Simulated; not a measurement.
# C3H7NO, SMILES CCC(N)=O: energies of removing a hydrogen

With the Python package of the program (0.2.0).

Typed at the interpreter:
```pycon
>>> import dft as az
>>> def total_energy(molecule, charge=0, unpaired=0):
...     calc = (
...         molecule.calculation()
...         .basis(gaussian="cc-pVDZ")
...         .functional("b3lyp")
...         .accuracy("medium")
...     )
...     if charge:
...         calc = calc.charge(charge)
...     if unpaired:
...         calc = calc.spin("collinear", total=unpaired)
...     return calc.run(threads=1, backend="cpu").report["free_energy_ev"]
...
>>> GEOMETRY = """
... C     1.42420   -0.08640    0.28760
... C     0.21920    0.82410    0.13950
... C    -0.88370    0.17200   -0.66020
... N    -1.46870   -0.91170   -0.07640
... O    -1.24890    0.57290   -1.75880
... H     2.23070    0.43280    0.81450
... H     1.17590   -0.98930    0.85470
... H     1.79960   -0.40100   -0.69180
... H     0.51190    1.74910   -0.36960
... H    -0.17440    1.10280    1.12310
... H    -2.25830   -1.32130   -0.55890
... H    -1.32750   -1.14390    0.89640
... """
>>> def without(molecule, index):
...     rest = az.Crystal.molecule()
...     for i, site in enumerate(molecule.cartesian_sites):
...         if i != index:
...             rest = rest.atom(site.symbol, site.position_ang)
...     return rest
...
>>> geometry = az.Crystal.molecule()
>>> for line in GEOMETRY.strip().splitlines():
...     symbol, *xyz = line.split()
...     geometry = geometry.atom(symbol, [float(v) for v in xyz])
...
>>> whole = total_energy(geometry, 0)

>>> hydrogen = total_energy(az.Crystal.molecule().atom("H", (0, 0, 0)), 0, 1)
>>> print(f"E(molecule) = {whole:.5f} eV, E(H) = {hydrogen:.5f} eV")
E(molecule) = -6763.09655 eV, E(H) = -13.63992 eV
>>> for index in [7, 9, 11]:
...     radical = total_energy(without(geometry, index), 0, 1)
...     print(f"H{index}: homolysis {(radical + hydrogen - whole):.3f} eV")
...
H7: homolysis 4.910 eV
H9: homolysis 4.625 eV
H11: homolysis 5.021 eV
```

Reading the output:
- The settings weren't tested for convergence.
- The geometry is a force-field or estimated start, not a minimum of this method, and the basis set is short of its limit. All parts are taken at fixed geometry, without zero-point energy.
- b3lyp holds the VWN-RPA fit, as in Gaussian; the form of ORCA and Turbomole is b3lyp5.
- Timing: 30 s on 1 thread of Arm Neoverse V2 (shared host), peak memory 0.31 GiB.

(Lines on the test bed's own set-up are left out of the output.)
